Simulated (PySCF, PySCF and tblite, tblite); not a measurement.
# C5H6F2: a scan of ring puckering, part 4 of 4

PySCF and tblite. Atoms count from 0. The steps go on from the part before.

### Step 21. Couplings, coordinate held at 32.7: B3LYP/pcJ-1+6-31G*

What the job is given:

```
{"job": {"kind": "j", "xc": "B3LYP", "basis": {"default": "6-31G*", "H": "pcJ-1", "F": "pcJ-1"}, "nuclei": ["H", "F"], "every": 2, "pop": false}, "charge": 0, "multiplicity": 1}
C     -1.877699    -0.061097    -0.115703
C     -0.422563     0.140187    -0.024126
C      0.455072     1.157704    -0.039192
C      1.564371     0.236068     0.405053
F      1.517370    -0.016184     1.749586
C      0.765491    -0.790514    -0.425465
F      0.781432    -2.099551    -0.009214
H     -2.405652     0.853430     0.142886
H     -2.176859    -0.857518     0.564564
H     -2.154236    -0.369791    -1.124225
H      0.347083     2.217445     0.105148
H      2.616460     0.423289     0.161714
H      0.990662    -0.793897    -1.488355
```

The log of the run:

```text
coarse grid: 11328 points
cycle   1  E = -393.6846428466  dE =  9.872e-01  |g| = 7.049e-01  |ddm| = 3.197e+00
cycle   2  E = -393.6004512000  dE =  8.419e-02  |g| = 1.066e+00  |ddm| = 1.209e+00
cycle   3  E = -393.7669026543  dE = -1.665e-01  |g| = 9.657e-02  |ddm| = 7.572e-01
cycle   4  E = -393.7687332136  dE = -1.831e-03  |g| = 3.606e-02  |ddm| = 1.335e-01
cycle   5  E = -393.7690425917  dE = -3.094e-04  |g| = 6.330e-03  |ddm| = 4.495e-02
cycle   6  E = -393.7690503589  dE = -7.767e-06  |g| = 3.076e-03  |ddm| = 9.128e-03
final grid: 111480 points
cycle   7  E = -393.7488285976  dE = -9.311e-05  |g| = 9.079e-03  |ddm| = 2.518e-02
cycle   8  E = -393.7488058119  dE =  2.279e-05  |g| = 1.425e-02  |ddm| = 1.943e-02
cycle   9  E = -393.7488445714  dE = -3.876e-05  |g| = 1.631e-03  |ddm| = 1.257e-02
cycle  10  E = -393.7488451714  dE = -6.001e-07  |g| = 5.358e-04  |ddm| = 1.898e-03
cycle  11  E = -393.7488452332  dE = -6.181e-08  |g| = 2.255e-04  |ddm| = 6.046e-04
cycle  12  E = -393.7488452437  dE = -1.043e-08  |g| = 2.728e-05  |ddm| = 1.742e-04
cycle  13  E = -393.7488452438  dE = -1.556e-10  |g| = 1.127e-05  |ddm| = 3.549e-05
converged SCF energy = -393.7488452438

Indirect spin-spin couplings (Hz)
  i      j    bonds     total        FC       PSO       DSO        SD
  4 F    6 F    3    -17.724   -23.971     4.806     0.047     1.393
  4 F    7 H    5      0.156     0.220     0.670    -0.615    -0.117
  4 F    8 H    5      9.377     9.306     0.363    -0.132    -0.160
  4 F    9 H    5     12.525    12.689     1.068    -1.145    -0.087
  4 F   10 H    3      2.340     2.263     0.987    -0.918     0.008
  4 F   11 H    2     88.174    85.259     7.292    -0.899    -3.478
  4 F   12 H    3     -0.199     1.143     0.840    -2.043    -0.139
  6 F    7 H    4      0.216     0.333     1.089    -1.224     0.018
  6 F    8 H    4      0.483     0.187     0.007     0.374    -0.086
  6 F    9 H    4      0.677     0.171     0.888    -0.260    -0.122
  6 F   10 H    4     26.990    27.612     0.880    -1.848     0.346
  6 F   11 H    3      1.395     0.113     1.941    -0.994     0.335
  6 F   12 H    2     71.546    70.687     5.215    -0.918    -3.437
  7 H    8 H    2    -14.031   -13.479     2.179    -2.731         -
  7 H    9 H    2    -14.043   -13.501     2.202    -2.744         -
  7 H   11 H    5     -0.595    -0.147     0.975    -1.423         -
  7 H   12 H    4     -1.143    -0.698     0.923    -1.368         -
  8 H    9 H    2    -22.216   -21.792     2.088    -2.512         -
  8 H   10 H    4     -2.134    -1.628     0.964    -1.470         -
  8 H   11 H    5     -0.723    -0.253     1.044    -1.515         -
  8 H   12 H    4     -2.242    -1.872     0.811    -1.182         -
  9 H   10 H    4     -3.254    -2.842     0.749    -1.161         -
  9 H   11 H    5     -0.511    -0.089     0.921    -1.344         -
  9 H   12 H    4     -2.700    -2.767    -0.324     0.391         -
 10 H   11 H    3     -0.762    -0.378     0.768    -1.152         -
 10 H   12 H    4     -3.489    -2.917     1.047    -1.619         -
 11 H   12 H    3      1.749     1.780     0.067    -0.098         -
```

It took 38 s on 1 thread of Arm Neoverse N1, shared host; peak memory 0.8 GiB.

This run: HOMO -7.35 eV, LUMO -0.70 eV; dipole 3.21 D.

### Step 22. The scan in numbers

What the job is given:

```
{"job": {"smiles": "CC1=C[C@@H](F)[C@H]1F", "charge": 0, "mult": 1, "motion": "ring puckering", "what": "4-membered ring", "atoms": [1, 2, 3, 5], "ring": [1, 2, 3, 5], "study": "scan", "drives": [{"terms": [["t", [1, 2, 3, 5], 1]], "values": [-40, -32, -24, -16, -8, 0, 8, 16, 24, 32, 40]}], "seed": 44, "jobs": [{"kind": "nmr", "xc": "PBE0", "basis": "pcSseg-1", "every": 1}, {"kind": "j", "xc": "B3LYP", "basis": {"default": "6-31G*", "H": "pcJ-1", "F": "pcJ-1"}, "nuclei": ["H", "F"], "every": 2}], "xc": "PBE0", "basis": "pcSseg-1", "kind": "scan"}, "charge": 0, "multiplicity": 1}
C     -1.883421    -0.023305    -0.324698
C     -0.441779     0.134738    -0.047273
C      0.356129     1.101327     0.412257
C      1.616486     0.284823     0.299578
F      2.240517    -0.010872     1.479555
C      0.694437    -0.847615    -0.251496
F      0.646015    -1.979860     0.511244
H     -2.423071     0.885225    -0.071617
H     -2.280089    -0.854187     0.257962
H     -2.038214    -0.254926    -1.378234
H      0.202083     2.109257     0.745267
H      2.391631     0.643568    -0.386358
H      0.898069    -1.164708    -1.280239
```

The log of the run:

```text
coordinate    xTB      DFT (kcal/mol)
   -32.60   17.616   18.252
   -26.60   10.891   11.040
   -20.30    5.949    5.835
   -13.80    2.598    2.460
    -6.90    0.668    0.624
     0.10    0.000    0.000
     7.10    0.522    0.451
    13.90    2.308    2.084
    20.50    5.517    5.231
    26.70   10.321   10.140
    32.70   16.908   16.970
```

Hardware: 1 thread of Arm Neoverse N1, shared host.

Shieldings (ppm) of atoms that vary much, hydrogens weighed ten times:

| coordinate (°) | DFT energy (kcal/mol) | F4 | F6 | C1 | C2 | H10 |
| --- | --- | --- | --- | --- | --- | --- |
| -32.6 | 18.25 | 355.7 | 351.5 | 24.4 | 28.0 | 24.53 |
| -26.6 | 11.04 | 360.9 | 365.0 | 27.5 | 29.5 | 24.62 |
| -20.3 | 5.83 | 367.0 | 378.5 | 28.9 | 31.7 | 24.73 |
| -13.8 | 2.46 | 374.1 | 389.3 | 28.4 | 34.4 | 24.87 |
| -6.9 | 0.62 | 381.3 | 394.9 | 25.8 | 37.9 | 25.02 |
| 0.1 | 0.00 | 386.8 | 394.2 | 21.6 | 41.8 | 25.19 |
| 7.1 | 0.45 | 387.2 | 388.9 | 17.0 | 45.4 | 25.34 |
| 13.9 | 2.08 | 381.1 | 380.8 | 12.4 | 48.3 | 25.44 |
| 20.5 | 5.23 | 368.6 | 372.1 | 8.0 | 49.7 | 25.49 |
| 26.7 | 10.14 | 352.6 | 363.9 | 3.6 | 50.2 | 25.49 |
| 32.7 | 16.97 | 335.3 | 355.9 | -0.9 | 50.0 | 25.47 |


| coordinate (°) | F6–H10 | F4–H11 | F6–H12 | H10–H12 | F4–F6 | F4–H10 |
| --- | --- | --- | --- | --- | --- | --- |
| -32.6 | -3.7 | 73.2 | 84.8 | 8.5 | -15.5 | -3.5 |
| -20.3 | -5.5 | 67.5 | 74.2 | 6.9 | -13.7 | -1.8 |
| -6.9 | -2.0 | 65.1 | 66.6 | 3.5 | -10.5 | 0.2 |
| 7.1 | 6.9 | 68.3 | 64.0 | -0.7 | -10.8 | 2.0 |
| 20.5 | 17.3 | 76.7 | 66.3 | -3.2 | -14.6 | 2.7 |
| 32.7 | 27.0 | 88.2 | 71.5 | -3.5 | -17.7 | 2.3 |

### Step 23. Summary of results

The summary covers parts 1 to 4.

| quantity | value |
| --- | --- |
| energy range along the scan | DFT 18.25, xTB 17.62 kcal/mol |
| range of σ(F4) | 335.3 to 387.2 ppm |

What this shows: The coupling F6–H10 swings from -5.5 to 27.0 Hz along the coordinate. The DFT energy changes by 18.25 kcal/mol over the points computed, against kT of 0.59 kcal/mol at 298 K.
